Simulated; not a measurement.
# Filling a parabolic well with ω = 0.0839 hartree*, 28 to 35 electrons, part 2 of 2

a radial solver, non-relativistic spin-polarised Kohn-Sham, LDA (Slater exchange, Perdew-Wang correlation), spherically averaged shells.

## 7. 33 electrons

Trying: add 1f down. Settings:

```ini
kind = parabolic
xc = PW
omega = 0.0839  # hartree
z = 0  # e
electrons = 33
background = 0  # e
configuration = 1s2 1p6 1d10 2s2 1f(up 7, down 6)
```

Results of the run (chosen fields of its result record, rounded):

```text
status: converged
energy_total [hartree]: 56.3661212
energy_kinetic [hartree]: 1.404054
energy_external [hartree]: 19.38397
energy_hartree [hartree]: 39.25885
energy_xc [hartree]: -3.680758
energy_background [hartree]: 0.0
orbitals [level, occupation, hartree, mean radius in bohr]:
  - ["1s up", 1, 2.83005, 9.60424]
  - ["1p up", 3, 2.84397, 11.7147]
  - ["1d up", 5, 2.86057, 12.8085]
  - ["2s up", 1, 2.86565, 9.6772]
  - ["1f up", 7, 2.88052, 13.5363]
  - ["1s down", 1, 2.8307, 9.47522]
  - ["1p down", 3, 2.84499, 11.6627]
  - ["1d down", 5, 2.86175, 12.7909]
  - ["2s down", 1, 2.86621, 9.76817]
  - ["1f down", 6, 2.88176, 13.5338]
r2_mean [bohr^2]: 166.8918
mag [bohr magneton]: 1
err: 1.8e-09
```

Trying: add 2p up. Changed: configuration = 1s2 1p6 1d10 2s2 1f(up 7, down 5) 2p(up 1, down 0).

Result:

```text
status: converged
energy_total [hartree]: 56.3788911
energy_kinetic [hartree]: 1.414566
energy_external [hartree]: 19.39106
energy_hartree [hartree]: 39.24634
energy_xc [hartree]: -3.673073
energy_background [hartree]: 0.0
orbitals [level, occupation, hartree, mean radius in bohr]:
  - ["1s up", 1, 2.82997, 10.0445]
  - ["1p up", 3, 2.84273, 11.8472]
  - ["1d up", 5, 2.85895, 12.8583]
  - ["2s up", 1, 2.86685, 9.52845]
  - ["1f up", 7, 2.87874, 13.555]
  - ["2p up", 1, 2.89463, 10.3262]
  - ["1s down", 1, 2.8338, 10.2431]
  - ["1p down", 3, 2.84606, 11.9299]
  - ["1d down", 5, 2.86204, 12.8907]
  - ["2s down", 1, 2.87111, 9.38262]
  - ["1f down", 5, 2.88173, 13.5722]
r2_mean [bohr^2]: 166.9528
mag [bohr magneton]: 3
err: 1.1e-09
```

Trying: add 2p down. Changed: configuration = 1s2 1p6 1d10 2s2 1f(up 7, down 5) 2p(up 0, down 1).

Result:

```text
status: converged
energy_total [hartree]: 56.3799038
energy_kinetic [hartree]: 1.414987
energy_external [hartree]: 19.39165
energy_hartree [hartree]: 39.24571
energy_xc [hartree]: -3.672444
energy_background [hartree]: 0.0
orbitals [level, occupation, hartree, mean radius in bohr]:
  - ["1s up", 1, 2.83214, 10.4631]
  - ["1p up", 3, 2.84386, 12.0101]
  - ["1d up", 5, 2.85961, 12.9164]
  - ["2s up", 1, 2.87018, 9.24661]
  - ["1f up", 7, 2.87921, 13.5731]
  - ["1s down", 1, 2.83143, 9.81246]
  - ["1p down", 3, 2.8448, 11.7537]
  - ["1d down", 5, 2.86129, 12.8269]
  - ["2s down", 1, 2.86791, 9.68952]
  - ["1f down", 5, 2.88119, 13.5515]
  - ["2p down", 1, 2.89563, 10.3624]
r2_mean [bohr^2]: 166.9579
mag [bohr magneton]: 1
err: 2.7e-10
```

| candidate | configuration | above the lowest (hartree*) |
| --- | --- | --- |
| add 1f down | 1s2 1p6 1d10 2s2 1f(up 7, down 6) | lowest |
| add 2p up | 1s2 1p6 1d10 2s2 1f(up 7, down 5) 2p(up 1, down 0) | 0.0128 |
| add 2p down | 1s2 1p6 1d10 2s2 1f(up 7, down 5) 2p(up 0, down 1) | 0.0138 |

Lowest: 1s2 1p6 1d10 2s2 1f(up 7, down 6).

From the same record, its empty bound levels (hartree) and its density (bohr, e/bohr³):

```text
empty: [["2p up", 2.8945], ["1g up", 2.9038], ["2d up", 2.926], ["2p down", 2.895], ["1g down", 2.9051], ["2d down", 2.9265]]
r: [0.5167, 1.815, 3.114, 4.412, 5.711, 7.009, 8.308, 9.606, 10.9, 12.2, 13.5, 14.8, 16.1, 17.4, 18.7, 19.99, 21.29, 22.59, 23.89, 25.19]
n: [0.002457, 0.002281, 0.001966, 0.001625, 0.001387, 0.001339, 0.001485, 0.001758, 0.002036, 0.002159, 0.001973, 0.001453, 0.0008076, 0.0003214, 8.911e-05, 1.735e-05, 2.322e-06, 2.178e-07, 1.427e-08, 6.693e-10]
```

## 8. Electron number 34

Trying: add 1f down. Settings:

```ini
kind = parabolic
xc = PW
omega = 0.0839  # hartree
z = 0  # e
electrons = 34
background = 0  # e
configuration = 1s2 1p6 1d10 2s2 1f14
```

Results of the run (chosen fields of its result record, rounded):

```text
status: converged
energy_total [hartree]: 59.2769342
energy_kinetic [hartree]: 1.438499
energy_external [hartree]: 20.36973
energy_hartree [hartree]: 41.26343
energy_xc [hartree]: -3.794716
energy_background [hartree]: 0.0
orbitals [level, occupation, hartree, mean radius in bohr]:
  - ["1s up", 1, 2.88938, 9.48416]
  - ["1p up", 3, 2.90362, 11.7514]
  - ["1d up", 5, 2.92012, 12.9029]
  - ["2s up", 1, 2.92402, 9.88808]
  - ["1f up", 7, 2.93978, 13.6523]
  - ["1s down", 1, 2.88938, 9.48416]
  - ["1p down", 3, 2.90362, 11.7514]
  - ["1d down", 5, 2.92012, 12.9029]
  - ["2s down", 1, 2.92402, 9.88808]
  - ["1f down", 7, 2.93978, 13.6523]
r2_mean [bohr^2]: 170.2207
mag [bohr magneton]: 0
err: 5.5e-10
alpha [bohr^3]: 4830.087
```

Trying: add 2p up. Changed: configuration = 1s2 1p6 1d10 2s2 1f(up 7, down 6) 2p(up 1, down 0).

Result:

```text
status: converged
energy_total [hartree]: 59.2896568
energy_kinetic [hartree]: 1.44891
energy_external [hartree]: 20.3769
energy_hartree [hartree]: 41.25038
energy_xc [hartree]: -3.786537
energy_background [hartree]: 0.0
orbitals [level, occupation, hartree, mean radius in bohr]:
  - ["1s up", 1, 2.8894, 9.94626]
  - ["1p up", 3, 2.90241, 11.8898]
  - ["1d up", 5, 2.91852, 12.953]
  - ["2s up", 1, 2.92513, 9.71552]
  - ["1f up", 7, 2.93803, 13.6701]
  - ["2p up", 1, 2.9526, 10.4003]
  - ["1s down", 1, 2.89246, 10.2769]
  - ["1p down", 3, 2.90463, 12.023]
  - ["1d down", 5, 2.92037, 13.0015]
  - ["2s down", 1, 2.92881, 9.47822]
  - ["1f down", 6, 2.93972, 13.6889]
r2_mean [bohr^2]: 170.2807
mag [bohr magneton]: 2
err: 1.4e-09
```

Trying: add 2p down. Changed: configuration = 1s2 1p6 1d10 2s2 1f(up 7, down 6) 2p(up 0, down 1).

Result:

```text
status: converged
energy_total [hartree]: 59.2901462
energy_kinetic [hartree]: 1.449123
energy_external [hartree]: 20.37719
energy_hartree [hartree]: 41.25008
energy_xc [hartree]: -3.786244
energy_background [hartree]: 0.0
orbitals [level, occupation, hartree, mean radius in bohr]:
  - ["1s up", 1, 2.89167, 10.3907]
  - ["1p up", 3, 2.90357, 12.0644]
  - ["1d up", 5, 2.91919, 13.0147]
  - ["2s up", 1, 2.92835, 9.40585]
  - ["1f up", 7, 2.9385, 13.6895]
  - ["1s down", 1, 2.89009, 9.82728]
  - ["1p down", 3, 2.90341, 11.8416]
  - ["1d down", 5, 2.91966, 12.9369]
  - ["2s down", 1, 2.92566, 9.7994]
  - ["1f down", 6, 2.93922, 13.6682]
  - ["2p down", 1, 2.95308, 10.4202]
r2_mean [bohr^2]: 170.2831
mag [bohr magneton]: 0
err: 7.9e-10
```

| candidate | configuration | above the lowest (hartree*) |
| --- | --- | --- |
| add 1f down | 1s2 1p6 1d10 2s2 1f14 | lowest |
| add 2p up | 1s2 1p6 1d10 2s2 1f(up 7, down 6) 2p(up 1, down 0) | 0.0127 |
| add 2p down | 1s2 1p6 1d10 2s2 1f(up 7, down 6) 2p(up 0, down 1) | 0.0132 |

Kept: 1s2 1p6 1d10 2s2 1f14.

## 9. 35 electrons

Trying: add 2p up. Settings:

```ini
kind = parabolic
xc = PW
omega = 0.0839  # hartree
z = 0  # e
electrons = 35
background = 0  # e
configuration = 1s2 1p6 1d10 2s2 1f14 2p(up 1, down 0)
```

Results of the run (chosen fields of its result record, rounded):

```text
status: converged
energy_total [hartree]: 62.2581805
energy_kinetic [hartree]: 1.482489
energy_external [hartree]: 21.38164
energy_hartree [hartree]: 43.29478
energy_xc [hartree]: -3.900727
energy_background [hartree]: 0.0
orbitals [level, occupation, hartree, mean radius in bohr]:
  - ["1s up", 1, 2.94823, 9.83628]
  - ["1p up", 3, 2.96152, 11.9264]
  - ["1d up", 5, 2.97754, 13.045]
  - ["2s up", 1, 2.98294, 9.9132]
  - ["1f up", 7, 2.99677, 13.7833]
  - ["2p up", 1, 3.01006, 10.4784]
  - ["1s down", 1, 2.9506, 10.3049]
  - ["1p down", 3, 2.96271, 12.1132]
  - ["1d down", 5, 2.97822, 13.1104]
  - ["2s down", 1, 2.98604, 9.57745]
  - ["1f down", 7, 2.99725, 13.804]
r2_mean [bohr^2]: 173.5718
mag [bohr magneton]: 1
err: 1.6e-09
```

Trying: add 1g up. Changed: configuration = 1s2 1p6 1d10 2s2 1f14 1g(up 1, down 0).

Result:

```text
status: converged
energy_total [hartree]: 62.2680589
energy_kinetic [hartree]: 1.49368
energy_external [hartree]: 21.38901
energy_hartree [hartree]: 43.29315
energy_xc [hartree]: -3.907775
energy_background [hartree]: 0.0
orbitals [level, occupation, hartree, mean radius in bohr]:
  - ["1s up", 1, 2.94711, 9.48118]
  - ["1p up", 3, 2.96134, 11.8342]
  - ["1d up", 5, 2.97761, 13.0113]
  - ["2s up", 1, 2.98095, 10.0146]
  - ["1f up", 7, 2.99695, 13.7679]
  - ["1g up", 1, 3.01948, 14.3386]
  - ["1s down", 1, 2.94744, 9.32683]
  - ["1p down", 3, 2.96213, 11.7456]
  - ["1d down", 5, 2.97865, 12.967]
  - ["2s down", 1, 2.98151, 10.1192]
  - ["1f down", 7, 2.99813, 13.7463]
r2_mean [bohr^2]: 173.6315
mag [bohr magneton]: 1
err: 3.5e-10
```

| candidate | configuration | above the lowest (hartree*) |
| --- | --- | --- |
| add 2p up | 1s2 1p6 1d10 2s2 1f14 2p(up 1, down 0) | lowest |
| add 1g up | 1s2 1p6 1d10 2s2 1f14 1g(up 1, down 0) | 0.00988 |

Lowest: 1s2 1p6 1d10 2s2 1f14 2p(up 1, down 0).

## 10. The series side by side

| N | configuration | unpaired | chemical potential (hartree*) | addition energy (hartree*) | rms radius (bohr*) |
| --- | --- | --- | --- | --- | --- |
| 28 | 1s2 1p6 1d10 2s2 1f(up 7, down 1) | 6 | 2.554 | 0.0609 | 12.2 |
| 29 | 1s2 1p6 1d10 2s2 1f(up 7, down 2) | 5 | 2.614 | 0.0603 | 12.4 |
| 30 | 1s2 1p6 1d10 2s2 1f(up 7, down 3) | 4 | 2.675 | 0.0598 | 12.5 |
| 31 | 1s2 1p6 1d10 2s2 1f(up 7, down 4) | 3 | 2.734 | 0.0593 | 12.7 |
| 32 | 1s2 1p6 1d10 2s2 1f(up 7, down 5) | 2 | 2.794 | 0.0588 | 12.8 |
| 33 | 1s2 1p6 1d10 2s2 1f(up 7, down 6) | 1 | 2.853 | 0.0583 | 12.9 |
| 34 | 1s2 1p6 1d10 2s2 1f14 | 0 | 2.911 | 0.0704 | 13.0 |
| 35 | 1s2 1p6 1d10 2s2 1f14 2p(up 1, down 0) | 1 | 2.981 | - | 13.2 |

Chemical potential E(N) - E(N-1); addition energy E(N+1) + E(N-1) - 2E(N).

Density of N = 35:

r (bohr*), 1000 × density and a bar:
```
     0.53       2.12 ##############################
     2.51       1.99 ############################
     4.50       1.71 ########################
     6.49       1.46 #####################
     8.47       1.49 #####################
    10.46       1.84 ##########################
    12.44       2.12 ##############################
    14.43       1.76 #########################
    16.42       0.82 ############
    18.40       0.18 ###
    20.39       0.02 
    22.38       0.00 
    24.36       0.00 
    26.35       0.00
```

## 11. Outcome

The summary covers parts 1 to 2.

```
                quantity                                        value
      closed shells at N                                           34
 largest addition energy  0.0704 hartree* at N = 34 (of N = 28 to 34)
 most unpaired electrons                                  6 at N = 28
polarisability at N = 34                                  4830 bohr*³
 configuration at N = 35       1s2 1p6 1d10 2s2 1f14 2p(up 1, down 0)
```

What this shows: All occupied shells are full at N = 34, and the second difference peaks there. Among the lowest states kept at each count, up to 6 electrons are unpaired (N = 28), since exchange favours parallel spins. In a parabolic well without a central charge the polarisability is N/ω² whatever the interaction, here 4830. Spherical averaging forbids deformation, and the greedy search can miss a lower configuration.
